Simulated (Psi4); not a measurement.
**SbBr3 (antimony bromide) at PBE/def2-TZVP (density fitting, core potential, sweep point 5)**

Aim: the vertical singlet–triplet gap of SbBr3 (antimony bromide) at PBE/def2-TZVP (density fitting, core potential, sweep point 5), from 2 runs. 

The results are computed with Psi4 1.11.

4 further runs of the same task are left out: 4 set aside as unsound or not needed.

## 1. The molecule

The species is SbBr3 (4 atoms), meant as a singlet with charge 0. SMILES: `[Br][Sb]([Br])[Br]`. The coordinates come from a PBE0-D4/def2-TZVP relaxation.

Bond lengths: Br1–Sb2 2.498 Å, Sb2–Br3 2.498 Å, Sb2–Br4 2.498 Å. Angles: Br1–Sb2–Br3 98.5°, Br1–Sb2–Br4 98.5°, Br3–Sb2–Br4 98.5°.

## 2. The energy at PBE/def2-TZVP (density fitting, core potential, sweep point 5)

The input, calc.inp:

```
memory 1600 MB

molecule mol {
  0 1
  Br     1.70655497     1.10970387     3.63657006
  Sb    -1.60169407    -0.25692716     0.56009593
  Br     0.73270351    -3.84806820    -1.42264252
  Br    -0.83754552     2.99527260    -2.77402346
  units bohr
  symmetry c1
}

set {
  basis def2-TZVP
  puream true
  scf_type df
  dft_radial_points 75
  dft_spherical_points 302
}

energy_value, wavefunction = energy("pbe", return_wfn=True)
```

The run is started by

```sh
psi4 -i calc.inp -o calc.out -n 1
```

calc.out, shortened:

```text
[...]
    !!!  WARNING: ECP capability is in beta. Please check occupations closely.  !!!
[...]
  Running in c1 symmetry.
[...]
  Nuclear repulsion = 1025.650285949070394
[...]
  Multiplicity = 1
[...]
  Nalpha       = 64
  Nbeta        = 64
[...]
    Number of basis functions: 194
[...]
   @DF-RKS iter   1: -7960.30200290709126   -4.03687e+00   1.45920e-02 ADIIS/DIIS
[...]
   @DF-RKS iter  10: -7961.70234529476056   -2.15432e-08   5.76344e-07 DIIS
[...]
    Orbital Energies [Eh]
    ---------------------
    Doubly Occupied:
       1A   -481.020319     2A   -481.020316     3A   -481.020314
       4A    -61.825378     5A    -61.825376     6A    -61.825374
       7A    -55.738841     8A    -55.738838     9A    -55.738835
      10A    -55.736143    11A    -55.736141    12A    -55.736140
      13A    -55.736099    14A    -55.736098    15A    -55.736097
      16A     -8.420451    17A     -8.420448    18A     -8.420447
      19A     -6.295558    20A     -6.295554    21A     -6.295518
      22A     -6.287423    23A     -6.287412    24A     -6.287407
      25A     -6.287303    26A     -6.287276    27A     -6.287274
      28A     -5.578217    29A     -3.846631    30A     -3.846629
      31A     -3.843365    32A     -2.497918    33A     -2.497899
      34A     -2.497779    35A     -2.495689    36A     -2.495663
[...]
  @DF-RKS Final Energy: -7961.70234529476056
   => Energetics <=
    Nuclear Repulsion Energy =           1025.6502859490703941
    One-Electron Energy =              -13214.0797391326414072
    Two-Electron Energy =                4518.9181895345900557
    DFT Exchange-Correlation Energy =    -292.1910816457789792
    Empirical Dispersion Energy =           0.0000000000000000
    VV10 Nonlocal Energy =                  0.0000000000000000
    Total Energy =                      -7961.7023452947605620
[...]
 Multipole Moments:
 ------------------------------------------------------------------------------------
     Multipole            Electronic (a.u.)      Nuclear  (a.u.)        Total (a.u.)
 ------------------------------------------------------------------------------------
 L = 1.  Multiply by 2.5417464519 to convert [e a0] to [Debye]
 Dipole X            :        -44.0490006           43.2873289           -0.7616716
 Dipole Y            :         -7.0657839            6.9435565           -0.1222274
 Dipole Z            :         15.4034547          -15.1370887            0.2663661
 Magnitude           :                                                    0.8161091
[...]
```

Wall time 9.9 s (1 thread of Intel Xeon Platinum 8488C (Sapphire Rapids), shared host); peak memory 0.88 GiB.

## 3. The triplet

The input, input.dat:

```
memory 1600 MB

molecule {
  0 3
  Br     1.70655497     1.10970387     3.63657006
  Sb    -1.60169407    -0.25692716     0.56009593
  Br     0.73270351    -3.84806820    -1.42264252
  Br    -0.83754552     2.99527260    -2.77402346
  units au
  symmetry c1
}

set basis def2-TZVP
set reference uks
set puream true
set scf_type df
set dft_radial_points 75
set dft_spherical_points 302
set maxiter 100

e_tot, wfn = energy('pbe', return_wfn=True)
```

The run is started by

```sh
psi4 -i input.dat -o output.dat -n 1
```

output.dat, shortened:

```text
[...]
    !!!  WARNING: ECP capability is in beta. Please check occupations closely.  !!!
[...]
  Running in c1 symmetry.
[...]
  Nuclear repulsion = 1025.650285949070394
[...]
  Multiplicity = 3
[...]
  Nalpha       = 65
  Nbeta        = 63
[...]
    Number of basis functions: 194
[...]
   @DF-UKS iter   1: -7960.04650199828939   -3.78137e+00   1.46495e-02 ADIIS/DIIS
[...]
   @DF-UKS iter  30: -7961.55581342282767   -3.34530e-08   9.75690e-07 DIIS
[...]
   @S^2 Observed:                2.003820177E+00
[...]
  @DF-UKS Final Energy: -7961.55581342282767
   => Energetics <=
    Nuclear Repulsion Energy =           1025.6502859490703941
    One-Electron Energy =              -13213.1547478188531386
    Two-Electron Energy =                4518.1258707377528481
    DFT Exchange-Correlation Energy =    -292.1772222907974879
    Empirical Dispersion Energy =           0.0000000000000000
    VV10 Nonlocal Energy =                  0.0000000000000000
    Total Energy =                      -7961.5558134228276685
[...]
 Multipole Moments:
 ------------------------------------------------------------------------------------
     Multipole            Electronic (a.u.)      Nuclear  (a.u.)        Total (a.u.)
 ------------------------------------------------------------------------------------
 L = 1.  Multiply by 2.5417464519 to convert [e a0] to [Debye]
 Dipole X            :        -43.6934586           43.2873289           -0.4061296
 Dipole Y            :         -7.0076035            6.9435565           -0.0640470
 Dipole Z            :         15.2781230          -15.1370887            0.1410343
 Magnitude           :                                                    0.4346654
[...]
```

Wall time 29 s (1 thread of Intel Xeon Platinum 8488C (Sapphire Rapids), shared host); peak memory 0.88 GiB.

## 4. Summary of results

Level: PBE/def2-TZVP (density fitting, core potential, sweep point 5).

| quantity | value |
| --- | --- |
| singlet: total energy | -7961.70235 Eh |
| singlet: dipole moment | 2.07 D |
| singlet: HOMO energy | -7.06 eV |
| singlet: LUMO energy | -2.89 eV |
| singlet: HOMO–LUMO gap | 4.17 eV |
| triplet: total energy | -7961.55581 Eh |
| triplet: dipole moment | 1.10 D |
| triplet: HOMO energy (highest over α and β) | -3.11 eV |
| triplet: ⟨S²⟩ | 2.004 |
| vertical energy of the triplet above the singlet | 3.987 eV |

At this shape the triplet lies 3.99 eV (92 kcal/mol) above the singlet.
